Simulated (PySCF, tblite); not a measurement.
# C₃H₈BBrSi: geometry, infrared bands and NMR shifts

What infrared bands and NMR shifts should C₃H₈BBrSi (`B/C=C(\Br)C[SiH3]`) show?

Programs: tblite 0.8.0 and PySCF 2.14.0, with density-fitted response routines of our own. Each step states its level of theory. These are calculated values for one molecule in the gas phase, unless marked as measured. Atoms count from 0, in the outputs and in this text.

### Step 1. The molecule as given

14 atoms, charge 0, multiplicity 1; geometry from: force field or distance geometry start.

Bonds of the start (Å): B0–C1 1.59, C1–C2 1.31, C2–Br3 1.92, C2–C4 1.50, C4–Si5 1.89, B0–H6 1.20, B0–H7 1.19, C1–H8 1.09, C4–H9 1.11, C4–H10 1.10, Si5–H11 1.48, Si5–H12 1.48, Si5–H13 1.44.

### Step 2. Geometry optimisation with GFN2-xTB

What the job is given:

```
{"job": {"kind": "relax", "xc": "GFN2-xTB", "basis": "xTB"}, "charge": 0, "multiplicity": 1}
B      2.743400     0.405900     0.355300
C      1.355600    -0.033100     0.986600
C      0.393900    -0.385400     0.168400
Br     0.565400    -0.353900    -1.743800
C     -0.919100    -0.807100     0.759000
Si    -2.170600     0.425600     0.066000
H      3.177600    -0.374300    -0.439400
H      3.071300     1.549700     0.375000
H      1.270100    -0.049900     2.077500
H     -0.889800    -0.770700     1.865900
H     -1.191300    -1.787500     0.341800
H     -2.647700    -0.132200    -1.221200
H     -1.461800     1.675900    -0.275900
H     -3.297500     0.636600     0.942600
```

The run is started by

```bash
> OMP_NUM_THREADS=1 python probes_run.py task.json out
```

The driver reads the jobs from task.json and runs them one after another.

Output:

```text
step      E/eV     max force
  0    -475.99083    2.853
  1    -476.14795    1.847
  2    -476.25954    0.793
  3    -476.30143    0.451
  4    -476.32719    0.440
  5    -476.34914    0.338
  6    -476.36138    0.288
  7    -476.37261    0.341
  8    -476.38631    0.332
  9    -476.39999    0.378
 10    -476.41111    0.279
 11    -476.41765    0.214
 12    -476.42147    0.190
 13    -476.42573    0.191
 14    -476.43035    0.208
 15    -476.43506    0.262
 16    -476.44096    0.303
 17    -476.44870    0.256
 18    -476.45627    0.236
 19    -476.46215    0.222
 20    -476.46637    0.155
 21    -476.47044    0.209
 22    -476.47756    0.279
 23    -476.48820    0.352
 24    -476.49861    0.275
 25    -476.50444    0.210
 26    -476.50879    0.189
 27    -476.51400    0.214
 28    -476.51920    0.275
 29    -476.52386    0.202
 30    -476.52700    0.135
 31    -476.52943    0.122
 32    -476.53187    0.167
 33    -476.53464    0.155
 34    -476.53676    0.119
 35    -476.53842    0.130
 36    -476.54019    0.118
 37    -476.54251    0.160
 38    -476.54500    0.173
 39    -476.54719    0.116
 40    -476.54874    0.102
 41    -476.54996    0.098
 42    -476.55124    0.109
 43    -476.55306    0.097
 44    -476.55458    0.094
 45    -476.55563    0.098
 46    -476.55629    0.071
 47    -476.55698    0.065
 48    -476.55760    0.065
 49    -476.55812    0.051
 50    -476.55843    0.050
 51    -476.55871    0.045
 52    -476.55894    0.040
 53    -476.55923    0.042
 54    -476.55954    0.054
 55    -476.55989    0.068
 56    -476.56035    0.083
 57    -476.56108    0.099
 58    -476.56219    0.109
 59    -476.56342    0.090
 60    -476.56438    0.061
 61    -476.56504    0.064
 62    -476.56562    0.063
 63    -476.56637    0.068
 64    -476.56716    0.073
 65    -476.56771    0.049
 66    -476.56800    0.043
 67    -476.56823    0.049
 68    -476.56849    0.040
 69    -476.56895    0.034
 70    -476.56909    0.032
 71    -476.56926    0.029
 72    -476.56938    0.023
 73    -476.56950    0.024
 74    -476.56957    0.021
 75    -476.56962    0.016
 76    -476.56968    0.015
 77    -476.56974    0.016
 78    -476.56979    0.020
 79    -476.56983    0.019
 80    -476.56988    0.019
 81    -476.56996    0.025
 82    -476.57007    0.029
 83    -476.57016    0.025
 84    -476.57023    0.017
 85    -476.57028    0.018
 86    -476.57035    0.023
 87    -476.57043    0.023
 88    -476.57053    0.027
 89    -476.57064    0.035
 90    -476.57079    0.037
 91    -476.57099    0.038
 92    -476.57121    0.039
 93    -476.57138    0.031
 94    -476.57150    0.032
 95    -476.57163    0.034
 96    -476.57183    0.058
 97    -476.57210    0.076
 98    -476.57228    0.059
 99    -476.57243    0.028
100    -476.57250    0.019
101    -476.57254    0.018
102    -476.57258    0.019
103    -476.57269    0.037
104    -476.57286    0.048
105    -476.57304    0.041
106    -476.57313    0.017
107    -476.57316    0.008
```

Hardware: 1 thread of Arm Neoverse N1, shared host.

Along the way: (not every step is listed)

```tsv
step	energy from step 0 (eV)	largest force (eV/Å)
0	0.0000	2.8526
1	-0.1571	1.8471
2	-0.2687	0.7927
3	-0.3106	0.4509
4	-0.3364	0.4396
5	-0.3583	0.3376
6	-0.3705	0.2876
7	-0.3818	0.3414
8	-0.3955	0.3317
17	-0.4579	0.2557
26	-0.5180	0.1888
35	-0.5476	0.1302
44	-0.5637	0.0942
53	-0.5684	0.0417
62	-0.5748	0.0630
71	-0.5784	0.0288
80	-0.5790	0.0191
89	-0.5798	0.0351
98	-0.5814	0.0594
102	-0.5817	0.0189
103	-0.5819	0.0365
104	-0.5820	0.0480
105	-0.5822	0.0411
106	-0.5823	0.0170
107	-0.5823	0.0082
```

Distances of close pairs at the start and the end, largest changes first:

```tsv
bond	before (Å)	after (Å)	change (Å)
B0–C1	1.587	1.531	-0.056
C4–Si5	1.888	1.926	+0.037
C1–C2	1.311	1.343	+0.032
B0–H6	1.195	1.169	-0.027
C2–C4	1.500	1.474	-0.026
Si5–H11	1.482	1.459	-0.022
B0–H7	1.190	1.170	-0.020
Si5–H13	1.443	1.462	+0.019
```

The next job starts from the end point, and lists it.

### Step 3. Infrared spectrum with GFN2-xTB

What the job is given:

```
{"job": {"kind": "ir", "xc": "GFN2-xTB", "basis": "xTB"}, "charge": 0, "multiplicity": 1}
B      2.795888     0.442169     0.241694
C      1.397626     0.133359     0.783033
C      0.392763    -0.524478     0.182204
Br     0.566905    -1.187497    -1.601217
C     -0.945958    -0.766043     0.750157
Si    -2.230975     0.474672     0.030957
H      3.125330     0.098920    -0.825778
H      3.547950     1.029005     0.919618
H      1.148611     0.458720     1.790552
H     -0.911260    -0.660798     1.835443
H     -1.287103    -1.775358     0.517198
H     -2.393225     0.220283    -1.396846
H     -1.731773     1.828471     0.272720
H     -3.475458     0.228100     0.758124
```

Output:

```text
mode    cm-1     km/mol
  1      46.2      0.32
  2      98.3      0.42
  3     117.0      0.51
  4     135.3      0.15
  5     196.7      1.70
  6     217.0      0.95
  7     320.0      1.05
  8     432.1      2.85
  9     486.2      3.39
 10     494.8      8.34
 11     519.7     32.29
 12     590.2     33.52
 13     712.8     50.95
 14     757.2     87.50
 15     772.8    202.55
 16     783.4    397.02
 17     793.1    151.66
 18     802.0     68.95
 19     836.2      9.63
 20     866.5     92.56
 21    1014.1     75.58
 22    1107.2     24.73
 23    1123.6     77.17
 24    1179.9    114.78
 25    1219.6     43.17
 26    1292.9     17.17
 27    1453.2     11.63
 28    1599.5    371.99
 29    2280.2    179.72
 30    2286.1    365.75
 31    2314.7    226.94
 32    2639.5    148.46
 33    2673.0    137.44
 34    2978.4     22.82
 35    2983.4      7.58
 36    2999.9     50.69
```

Hardware: 1 thread of Arm Neoverse N1, shared host.

Which atoms move in the most intense modes:

```tsv
cm⁻¹	km/mol	atoms
773	202.6	H11 48 %, H12 42 %
783	397.0	H11 38 %, H13 32 %, H12 20 %
793	151.7	H9 14 %, C4 14 %, H7 13 %, H6 13 %
1600	372.0	C2 49 %, C1 46 %
2280	179.7	H12 85 %, H13 13 %
2286	365.8	H13 84 %, H12 12 %
2315	226.9	H11 97 %
2640	148.5	H7 64 %, H6 31 %
```

### Step 4. Shielding tensors: PBE0/pcSseg-1

Same as in step 3 but for these lines:

```diff
@@ -1,2 +1,2 @@
-{"job": {"kind": "ir", "xc": "GFN2-xTB", "basis": "xTB"}, "charge": 0, "multiplicity": 1}
+{"job": {"kind": "nmr", "xc": "PBE0", "basis": "pcSseg-1"}, "charge": 0, "multiplicity": 1}
 B      2.795888     0.442169     0.241694
```

Level: GIAO PBE0/pcSseg-1 NMR shielding, non-relativistic, gas phase.

Output:

```text
coarse grid: 54240 points
cycle   1  E = -3006.6173152928  dE = -7.855e-01  |g| = 7.958e-01  |ddm| = 3.447e+00
cycle   2  E = -3006.5536007445  dE =  6.371e-02  |g| = 7.471e-01  |ddm| = 9.546e-01
cycle   3  E = -3006.6479223594  dE = -9.432e-02  |g| = 3.198e-01  |ddm| = 8.647e-01
cycle   4  E = -3006.6742211142  dE = -2.630e-02  |g| = 7.426e-02  |ddm| = 3.218e-01
cycle   5  E = -3006.6753363573  dE = -1.115e-03  |g| = 1.876e-02  |ddm| = 9.077e-02
cycle   6  E = -3006.6754399165  dE = -1.036e-04  |g| = 4.519e-03  |ddm| = 2.919e-02
cycle   7  E = -3006.6754450964  dE = -5.180e-06  |g| = 1.553e-03  |ddm| = 6.043e-03
final grid: 112808 points
cycle   8  E = -3006.6754673210  dE =  3.739e-07  |g| = 1.979e-03  |ddm| = 3.364e-03
cycle   9  E = -3006.6754663960  dE =  9.249e-07  |g| = 2.713e-03  |ddm| = 4.388e-03
cycle  10  E = -3006.6754683007  dE = -1.905e-06  |g| = 3.209e-04  |ddm| = 2.665e-03
cycle  11  E = -3006.6754683281  dE = -2.739e-08  |g| = 3.675e-05  |ddm| = 3.077e-04
cycle  12  E = -3006.6754683285  dE = -3.347e-10  |g| = 1.341e-05  |ddm| = 5.876e-05
converged SCF energy = -3006.6754683285

GIAO shielding tensors (ppm)
atom      isotropic    diamagn.    paramagn.     s11        s22        s33       span
  0 B       32.029     191.800    -159.771    -22.850    -11.058    129.996    152.846
  1 C       46.803     252.174    -205.371    -64.584     53.370    151.623    216.207
  2 C       -3.277     257.605    -260.882   -101.212      1.563     89.818    191.030
  3 Br    1916.598    3124.162   -1207.565   1281.192   1779.460   2689.140   1407.948
  4 C      150.392     251.824    -101.432    126.549    135.015    189.612     63.064
  5 Si     408.228     878.895    -470.668    369.759    398.855    456.069     86.310
  6 H       24.470      30.291      -5.821     16.904     25.808     30.698     13.794
  7 H       25.014      29.177      -4.163     20.981     26.645     27.417      6.436
  8 H       24.347      32.126      -7.779     19.877     23.538     29.626      9.749
  9 H       29.110      31.136      -2.026     24.906     27.314     35.109     10.202
 10 H       29.053      30.009      -0.955     24.775     29.179     33.205      8.430
 11 H       27.219      28.621      -1.402     22.886     27.926     30.846      7.960
 12 H       27.860      28.782      -0.922     24.606     26.301     32.672      8.066
 13 H       27.597      28.186      -0.590     24.492     24.958     33.341      8.849
```

Wall time 57 s (1 thread of Arm Neoverse N1, shared host); peak memory 0.84 GiB.

The references, computed at this level on geometries of the same kind, shield at (ppm): 1H TMS 31.72, 13C TMS 186.9, 29Si TMS 349.2, 11B BF3·OEt2 100.1, 79Br HBr 2622. Their shielding less the atom's gives the shift. The references are single molecules in the gas phase. Atoms listed in one row are averaged.

```tsv
atoms	environment	σ (ppm)	δ (ppm)	δ scaled to CDCl3
C2	fully substituted alkene carbon	-3.3	190.2	168.9
C1	alkene CH	46.8	140.1	134.8
C4	allylic sp3 CH2 bonded to Si	150.4	36.5	33.7
H8	hydrogen on an alkene CH	24.35	7.37	7.05
H6, H7	hydrogen on a boron bonded to C	24.74	6.97	–
H11, H12, H13	hydrogen on a silicon bonded to C	27.56	4.16	–
H9, H10	hydrogen on an allylic sp3 CH2 bonded to Si	29.08	2.64	2.59
B0	boron bonded to C, 2 H	32.0	68.0	–
Br3	bromine bonded to C	1917	705	–
Si5	silicon bonded to C, 3 H	408.2	-59.1	–
```

The scaled column applies a straight-line fit of computed shieldings to shifts measured in CDCl3, with any fitted terms for Cl, Br or S neighbours (root-mean-square error 0.16 ppm for H, 1.9 ppm for C).

Charges from the same density, by scheme (e):

```tsv
atoms	Mulliken	IAO	Hirshfeld	ESP fit
B0	0.22	0.00	0.11	0.29
C1	-0.23	-0.32	-0.15	-0.19
C2	-0.25	0.04	0.05	-0.06
Br3	-0.08	0.00	0.03	-0.01
C4	-0.37	-0.53	-0.16	-0.39
Si5	0.52	0.62	0.32	0.42
```

Mayer bond orders: B0–C1 1.08, C1–C2 1.71, C2–Br3 1.08, C2–C4 1.04, C4–Si5 0.85.

Orbitals, density, ELF and potential are computed afterwards from the orbital file.

Frontier orbitals at PBE0/pcSseg-1, with the share of their density that lies nearest to each atom:

```tsv
orbital	energy (eV)	lies on
HOMO	-7.52	C1 33 %; Br3 32 %; C2 13 %
LUMO	-2.17	B0 33 %; C2 27 %; C1 9 %
```

ELF in a plane through or near 5 of the atoms.

Values, 10 rows by 14 columns:
```
0.00 0.00 0.00 0.00 0.00 0.00 0.00 0.00 0.00 0.00 0.00 0.00 0.00 0.00
0.00 0.00 0.00 0.00 0.00 0.00 0.00 0.00 0.00 0.00 0.00 0.00 0.00 0.00
0.00 0.00 0.00 0.00 0.00 0.07 0.07 0.00 0.00 0.00 0.00 0.00 0.00 0.00
0.00 0.01 0.94 0.97 0.03 0.80 0.90 0.01 0.02 0.08 0.60 0.91 0.04 0.00
0.00 0.07 1.00 1.00 0.50 0.64 0.53 0.06 0.39 0.09 0.99 1.00 0.59 0.00
0.00 0.00 0.22 0.59 0.16 0.68 0.78 0.41 0.55 0.47 0.40 0.77 0.08 0.00
0.00 0.00 0.77 1.00 0.97 0.05 0.51 0.37 0.03 0.97 0.94 0.09 0.00 0.00
0.00 0.00 0.07 0.68 0.02 0.75 0.63 0.87 0.31 0.43 0.86 0.03 0.00 0.00
0.00 0.00 0.00 0.00 0.01 0.43 0.62 0.58 0.23 0.00 0.00 0.00 0.00 0.00
0.00 0.00 0.00 0.00 0.00 0.00 0.02 0.02 0.00 0.00 0.00 0.00 0.00 0.00
```
The map spans 12.4 Å across and 9.7 Å up, centred on the molecule. Atoms in the plane (x, y in Å): B0 (-2.8, 0.0), Si5 (2.2, 0.0), H6 (-3.1, -1.1), H7 (-3.6, 0.8), H13 (3.4, 0.6).

On the surface of density 0.002 e/bohr³ the electrostatic potential runs from -0.59 to 1.24 V.

### Step 5. Results

| quantity | value |
| --- | --- |
| strongest single infrared mode (GFN2-xTB) | 783 cm⁻¹, 397 km/mol |
| zero-point energy (GFN2-xTB) | 58.8 kcal/mol |
| 13C shifts against TMS (PBE0/pcSseg-1) | 190.2, 140.1, 36.5 ppm |
| 1H shifts against TMS (PBE0/pcSseg-1, means over atoms taken as alike) | 7.37, 6.97, 4.16, 2.64 ppm |
| 11B shifts against BF3·OEt2 (PBE0/pcSseg-1) | 68.0 ppm |
| 79Br shifts against HBr (PBE0/pcSseg-1) | 705 ppm |
| 29Si shifts against TMS (PBE0/pcSseg-1) | -59.1 ppm |
| surface potential, least and greatest | -0.59 V and 1.24 V |

The optimisation took 107 steps and gained 0.582 eV; among the close pairs (by a distance rule), B0–C1 changed most, from 1.587 to 1.531 Å. All 36 modes are real, so the xTB geometry is a minimum. The strongest single mode, at 783 cm⁻¹, is carried by H11, H13, H12. GFN2-xTB is a fitted tight-binding method: band positions and strengths are rough. Its intensities can rank the bands wrongly. C2 stands next to heavy halogen, whose spin-orbit shielding this run leaves out, so the computed shift lies too far downfield, most of all for carbon beside Br or I. The most deshielded hydrogen is H8 (hydrogen on an alkene CH), at 7.37 ppm: olefinic region. At PBE0/pcSseg-1: The widest tensor belongs to Br3: span 1408 ppm, with a paramagnetic part of -1208 ppm. By nearest atom (PBE0/pcSseg-1), the HOMO sits on C1 33 %; Br3 32 % and the LUMO on B0 33 %; C2 27 %. Spin-orbit coupling is left out, which matters for shieldings and couplings at and beside the heavy atoms.
